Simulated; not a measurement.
# Na4SeS: the cost of one run

Program: an electronic-structure code. Level of theory: DFT PBE, scalar-relativistic, plane waves, PAW. These are calculated values, not measurements.

2 further runs of the same task are left out: 2 set aside as unsound or not needed.

## 1. The system as given

The cell holds 18 atoms (Na12S3Se3): a = 7.954 Å, b = 8.338 Å, c = 7.671 Å, α = 92.23°, β = 86.66°, γ = 91.26°.

It is the last frame of an earlier stage of the same melt, run at 880 K.

The coordinates stand in the first input below.

## 2. Dynamics at 300 K

One k point, a Fermi-Dirac width of 0.050 eV and a fixed cell.

input.yaml reads:

```yaml
crystal:
  lattice:
    - [7.950329, -0.087089, 0.22677]
    - [-0.087089, 8.336206, -0.154236]
    - [0.22677, -0.154236, 7.665679]
  atoms:
    - { symbol: Na, position: [0.5689520021, 0.3409996684, 0.7667053517] }
    - { symbol: Na, position: [0.5520994329, 0.0036836104, 0.0902464599] }
    - { symbol: Na, position: [0.2293864556, 0.5561726817, 0.6008761839] }
    - { symbol: Na, position: [0.8980499402, 0.6962100679, 0.0236679759] }
    - { symbol: Na, position: [0.3157845871, 0.6198983141, 0.1467064745] }
    - { symbol: Na, position: [0.8976558052, 0.2405673704, 0.0728533552] }
    - { symbol: Na, position: [0.6341140386, 0.5451282943, 0.3980059707] }
    - { symbol: Na, position: [0.2854753733, 0.2404129986, 0.2036140195] }
    - { symbol: Na, position: [0.5945056847, 0.9583409826, 0.5924623033] }
    - { symbol: Na, position: [0.2532839178, 0.9382796594, 0.7058155363] }
    - { symbol: Na, position: [0.9637327915, 0.806789293, 0.4772411425] }
    - { symbol: Na, position: [0.9310959468, 0.2459541352, 0.6042008268] }
    - { symbol: Se, position: [0.5669453946, 0.7054311869, 0.7825895948] }
    - { symbol: Se, position: [0.9094604302, 0.9523069539, 0.8079995482] }
    - { symbol: Se, position: [0.1829170819, 0.3015708231, 0.8474158852] }
    - { symbol: S, position: [0.2963202174, 0.8833079591, 0.3359852214] }
    - { symbol: S, position: [0.6372383604, 0.2091869521, 0.3955031033] }
    - { symbol: S, position: [0.9723736768, 0.4848681877, 0.3270286958] }
  symmetry: { detect: false }
basis:
  ecutwfc: 420
  xc_grid: 1
kpoints:
  mp_grid: { grid: [1, 1, 1], shift: [0.0, 0.0, 0.0] }
hamiltonian:
  xc: pbe
scf:
  occupations: { method: fermi_dirac, width: 0.05 }
  lower_state_search: "off"
  convergence: { dr2_threshold: 1.0e-05 }
output:
  forces: true
  stress: true
md:
  timestep: 3.0
  n_steps: 100
  ensemble: nvt_langevin
  friction: 0.015
  temperature: 300.0
  initial_velocities: maxwell_boltzmann
  seed: 93754
```

On the command line:

```
dft run input.yaml --threads 2 --pin off --max-ram 5120MiB --backend cpu --events-out ev --progress --plain --runs-dir out
```

Q: Estimate wall time and peak memory on 2 threads of Arm Neoverse V1, shared host.

About 2.5 min, with a peak of 0.54 GiB.
